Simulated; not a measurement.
# Monolayer ZnS (honeycomb type, a generated structure): relaxation and tunnelling images, part 2 of 3

Aim: relax monolayer ZnS (honeycomb type, a generated structure), then simulate its STM images at several biases.

DFT PBE+D3(BJ), scalar-relativistic, plane waves, PAW. The steps go on from the part before.

### 4 Relaxing the atoms

File input.yaml:

```yaml
crystal:
  lattice:
    - [3.8704498793, 0.0, 0.0]
    - [-1.9352249397, 3.3519079196, 0.0]
    - [0.0, 0.0, 17.0189966004]
  atoms:
    - { symbol: Zn, position: [0.3333333333, 0.6666666667, 0.5005580999] }
    - { symbol: S, position: [0.6666666667, 0.3333333333, 0.4994419001] }
basis:
  ecutwfc: 420.0
  fft_grid_basis: typed
kpoints:
  mp_grid: { grid: [9, 9, 1] }
hamiltonian:
  xc: pbe
  dispersion: d3bj
  pseudopotentials: { kind: paw }
scf:
  occupations: { method: gaussian, width: 0.05 }
output:
  forces: true
  eigenvalues: true
efield:
  axis: 3
  dipole_correction: true
  ramp_width: 0.04
relax:
  adjacent_minimum: "off"
  f_tol: 0.04
  max_steps: 40
```

On the command line:

```sh
$ dft run input.yaml --threads 1 --pin off --max-ram 2211MiB --backend cpu --events-out ev --progress --plain --runs-dir out
```

Output:

```text
Warning: RAYON_NUM_THREADS=1 ignored (pool sized by the plan → 1); use --threads N
Engine: dft, aarch64-unknown-linux-gnu
Pseudopotentials: kind: paw
Pseudopotential: Zn, paw, valence charge 12, recommended cutoff 420 eV (normal), Zn.paw
Pseudopotential: S, paw, valence charge 6, recommended cutoff 420 eV (normal), S.paw
Functional definition: PBE
  parameter kappa = 0.804
  parameter beta = 0.06672455060314922
  exchange = pbe_x(kappa = kappa, mu = beta*pi^2/3)
  correlation = pbe_c(beta = beta)
Crystal: 2 atoms, lattice volume = 220.794 Å³
Basis set: ecut = 420 eV, 4365 PW (Γ), exchange–correlation on 54×54×240 points (8 copies of the dense FFT grid, shifted against one another)
Bands: 13, of which v1, the nominal top of the filled ones, is band 9 counted from 1 (8 counted from 0)
Symmetry: 6 space group operations
Space group: P3m1 (ITA 156), of the structure as read, at distance tolerance 6.0e-5 Å
k-points: 12 of 81 (time reversal used)
Non-local potential: Zn, projectors of the file, l = 0: 2, l = 1: 2, l = 2: 3, l = 3: 1
Non-local potential: S, projectors of the file, l = 0: 2, l = 1: 2, l = 2: 2
PAW form: soft (Blöchl's): semilocal exchange-correlation on the pseudo side does not see the compensation charge
PAW one-centre angular grid: Zn, 590 points (default); XC on 64 Gauss nodes
PAW one-centre angular grid: S, 110 points (default); XC on 64 Gauss nodes
Initial density: superposition of atomic densities (neutral atoms: chi_scale 0, normalization atom), corrected by the library's trained network
Initial wavefunctions: pseudopotential atomic-orbital guess
Functional: x = pbe(κ = 0.804, μ = 0.2195149727645171), c = pbe(β = 0.06672455060314922)
SCF iter   1: F=—  HF=-4222.535770 eV  |F-HF|=—  |Δ(HF+E_count)|=         —  Δρ=9.17e-4  dr2=2.01e-3  ethr=1.77e-3  p=0.005 e·Å  D=3.89e-3 V/Å  ΔV_dip=-0.07 eV  dr2_dipole=6.64e-7  V_vac-E_F(+/−)=4.77/4.84 eV  ⟨swp⟩=6.4  Hψ=1079  notcnv=0
efield: sawtooth ramp at fractional position 0.9800 (placed from the atoms, in the widest stretch of the axis that holds none; the zero of the levels goes with the place), width 0.0400; the density the first Hamiltonian is built on has a dipole p = 0.005 e·Å; the dipole correction subtracts the counter field D = 3.89e-3 V/Å, which shifts the + side's vacuum level by -0.07 eV against the − side's; the planar-averaged density in the ramp window peaks in size at 6.0e-6 e/Å³
preconditioner: auto → none  [insulator: Δε(μ)=2.583 eV  Ē_g=11.205 eV  σ=0.050 eV  W_gap=1.00  n_scr=8 (ndim 8)  ℏωp=10.6 eV  f_vac=0.749  D(μ)=0.00/eV (n_scr^D=0)  ε∞_Penn≈1.9]
SCF iter   2: F=—  HF=-4222.538134 eV  |F-HF|=—  |Δ(HF+E_count)|=   2.36e-3  Δρ=4.20e-4  dr2=3.16e-4  ethr=1.12e-5  p=0.004 e·Å  D=3.36e-3 V/Å  ΔV_dip=-0.06 eV  dr2_dipole=1.36e-7  V_vac-E_F(+/−)=4.74/4.80 eV  ⟨swp⟩=2.3  Hψ=418  notcnv=0
SCF iter   3: F=—  HF=-4222.538829 eV  |F-HF|=—  |Δ(HF+E_count)|=   6.95e-4  Δρ=2.72e-4  dr2=1.11e-4  ethr=1.75e-6  p=0.004 e·Å  D=3.61e-3 V/Å  ΔV_dip=-0.06 eV  dr2_dipole=1.99e-7  V_vac-E_F(+/−)=4.72/4.78 eV  ⟨swp⟩=2.0  Hψ=299  notcnv=0
SCF iter   4: F=—  HF=-4222.538989 eV  |F-HF|=—  |Δ(HF+E_count)|=   1.61e-4  Δρ=6.07e-5  dr2=8.01e-6  ethr=6.16e-7  p=0.004 e·Å  D=3.40e-3 V/Å  ΔV_dip=-0.06 eV  dr2_dipole=1.45e-8  V_vac-E_F(+/−)=4.70/4.76 eV  ⟨swp⟩=2.0  Hψ=292  notcnv=0
iter 5 did not close the SCF: its close was put off for the readings that it lacked (scf_convergence_deferred on its scf_iter line)
SCF iter   5: F=-4222.539026 eV  HF=-4222.539024 eV  |F-HF|=1.48e-6  |Δ(HF+E_count)|=   3.51e-5  Δρ=2.48e-5  dr2=2.64e-6  ethr=4.45e-8  p=0.004 e·Å  D=3.51e-3 V/Å  ΔV_dip=-0.06 eV  dr2_dipole=4.81e-8  V_vac-E_F(+/−)=4.70/4.76 eV  ⟨swp⟩=2.0  Hψ=279  notcnv=0
SCF iter   6: F=-4222.539027 eV  HF=-4222.539027 eV  |F-HF|=7.96e-9  |Δ(HF+E_count)|=   2.75e-6  Δρ=4.70e-6  dr2=7.87e-8  ethr=1.46e-8  p=0.004 e·Å  D=3.39e-3 V/Å  ΔV_dip=-0.06 eV  dr2_dipole=1.03e-8  V_vac-E_F(+/−)=4.70/4.76 eV  ⟨swp⟩=5.8  Hψ=765  notcnv=0
SCF 1 converged in 6 iterations: F = -4222.539027 eV  dr2 = 7.87e-8
relax step   1: F+E_penalty+E_count = -4222.53902714 eV  Δ(F+E_penalty+E_count) = +0.000e0 eV  max|allowed force component| = 9.275e-3 eV/Å  Δτ_max = 0.0000 Å  (6 SCF iters, dr2 threshold 4.00e-5 eV, accepted)
Initial density: handed on by an earlier stage of this run
Initial wavefunctions: those handed on with the density
iter 1 solved again at ethr=4.39e-10 eV; its pass at ethr=3.10e-3 eV (dr2=7.91e-8 eV) is discarded
SCF iter   1: F=—  HF=-4222.539032 eV  |F-HF|=—  |Δ(HF+E_count)|=         —  Δρ=4.75e-6  dr2=7.95e-8  ethr=4.39e-10  p=0.004 e·Å  D=3.39e-3 V/Å  ΔV_dip=-0.06 eV  dr2_dipole=1.03e-8  V_vac-E_F(+/−)=4.70/4.76 eV  ⟨swp⟩=1.0  Hψ=600  notcnv=0
efield: sawtooth ramp at fractional position 0.9800 (handed on by an earlier solve), width 0.0400; the density the first Hamiltonian is built on has a dipole p = 0.004 e·Å; the dipole correction subtracts the counter field D = 3.39e-3 V/Å, which shifts the + side's vacuum level by -0.06 eV against the − side's; the planar-averaged density in the ramp window peaks in size at 4.4e-6 e/Å³
preconditioner: auto → none  [insulator: Δε(μ)=2.595 eV  Ē_g=11.240 eV  σ=0.050 eV  W_gap=1.00  n_scr=8 (ndim 8)  ℏωp=10.6 eV  f_vac=0.747  D(μ)=0.00/eV (n_scr^D=0)  ε∞_Penn≈1.9]
SCF iter   2: F=-4222.539027 eV  HF=-4222.539027 eV  |F-HF|=2.61e-8  |Δ(HF+E_count)|=   4.82e-6  Δρ=2.70e-6  dr2=4.53e-8  ethr=4.39e-10  p=0.004 e·Å  D=3.46e-3 V/Å  ΔV_dip=-0.06 eV  dr2_dipole=7.07e-9  V_vac-E_F(+/−)=4.70/4.76 eV  ⟨swp⟩=6.1  Hψ=710  notcnv=0
SCF 2 converged in 2 iterations: F = -4222.539027 eV  dr2 = 4.53e-8
relax step   2: F+E_penalty+E_count = -4222.53902716 eV  Δ(F+E_penalty+E_count) = -1.905e-8 eV  max|allowed force component| = 9.543e-3 eV/Å  Δτ_max = 0.0000 Å  (2 SCF iters, accepted)
SCF converged after 2 iterations
Free energy (F): -4222.539027 eV
Harris-Foulkes:  -4222.539027 eV  (|F-HF|=2.61e-8)
Internal energy: -4222.539027 eV  (E = F + TS)
E sigma→0 (E₀):  -4222.539027 eV
Fermi energy:    -2.699121 eV
Dipole field:    D = 0.003352 V/Å  (p = 0.004091 e·Å, saw-weighted, corrected)
Work function:   Φ+ = 4.6978 eV   Φ− = 4.7549 eV
Levels:          The Fermi level and band energies are counted from a zero that moves with the ramp; work functions are not
--- Per-component energies (eV) ---
  E_band       = -163.925985
  E_kinetic    = 237.520804
  E_local      = -7137.838111  (includes V_loc(G=0)·N_el)
  E_nonlocal   = 641.918816
  E_hartree    = 3317.067342
  E_xc         = -233.815946
  E_vxc        = -138.634088  (∫ρ·V_xc dr)
  E_paw        = -2427.762440  (= ΣΔE_a)
  E_vpaw       = -401.029335  (= ΣTr[D̂ρ^β])
  E_aug_tail   = -0.000365  (compensation charges beyond the density's cutoff)
  E_efield     = 0.000007  (sawtooth field / dipole correction)
  E_vefield    = -0.000177  (∫n·V_field dr)
  E_ewald      = 1380.629785
  E_disp       = -0.258918  (pairwise vdW)
  E_smearing   = -0.000000  (= −TS)
  E_closure    = -0.000000  (closes the sum)
  Σ components = -4222.539027   (vs F -4222.539027, Δ=0.00e0)
--- Forces (eV/Å), atoms counted from 1 ---
  atom   1  Zn     0.00000000     0.00000000    -0.00951720
  atom   2  S     -0.00000000    -0.00000000     0.00956938
  max |Σ_I F_I| component: 5.22e-5 eV/Å
--- Band table (eV; the first three rows and the last of 12) ---
  k-point 0: bands = ["-16.1612", "-10.2654", "-10.2654", "-9.6370", "-9.6370", "-9.5350", "-5.6208", "-3.9971", "-3.9971", "-1.4018", "1.4753", "1.6430", "2.4595"]
  k-point 1: bands = ["-16.0880", "-10.2667", "-10.2287", "-9.6573", "-9.6392", "-9.5291", "-5.4945", "-4.7837", "-4.2109", "-0.7229", "1.6473", "1.7269", "2.6088"]
  k-point 2: bands = ["-15.8922", "-10.2514", "-10.1302", "-9.7055", "-9.6447", "-9.5142", "-6.1151", "-5.1506", "-4.6975", "0.0885", "1.7277", "2.0133", "2.9384"]
  k-point 11: bands = ["-15.3557", "-10.0498", "-9.8406", "-9.7814", "-9.6837", "-9.2538", "-7.9940", "-7.0452", "-4.1079", "0.8768", "2.5563", "3.6438", "4.6972"]
--- Relaxed structure (2 steps of the walk, 2 accepted, 0 SCFs on fresh bases) ---
  F+E_penalty+E_count = -4222.53902716 eV   max|allowed force component| = 9.543e-3 eV/Å
  atoms:
    - { symbol: Zn, position: [0.33333333333333337, 0.6666666666666665, 0.5005580999] }
    - { symbol: S, position: [0.6666666666666666, 0.33333333333333326, 0.4994419001] }
```

Run time: 6.4 s. Hardware: 1 thread of Arm Neoverse V2, shared host; peak memory 0.37 GiB.

The steps of the relaxation:

| step | energy from step 1 (eV/cell) | largest force component (eV/Å) |
| --- | --- | --- |
| 1 | 0.0000 | 0.0093 |
| 2 | 0.0000 | 0.0095 |

Step 1 is the start.

From the log: gap on the mesh 2.60 eV.

[end of part 2 of 3]
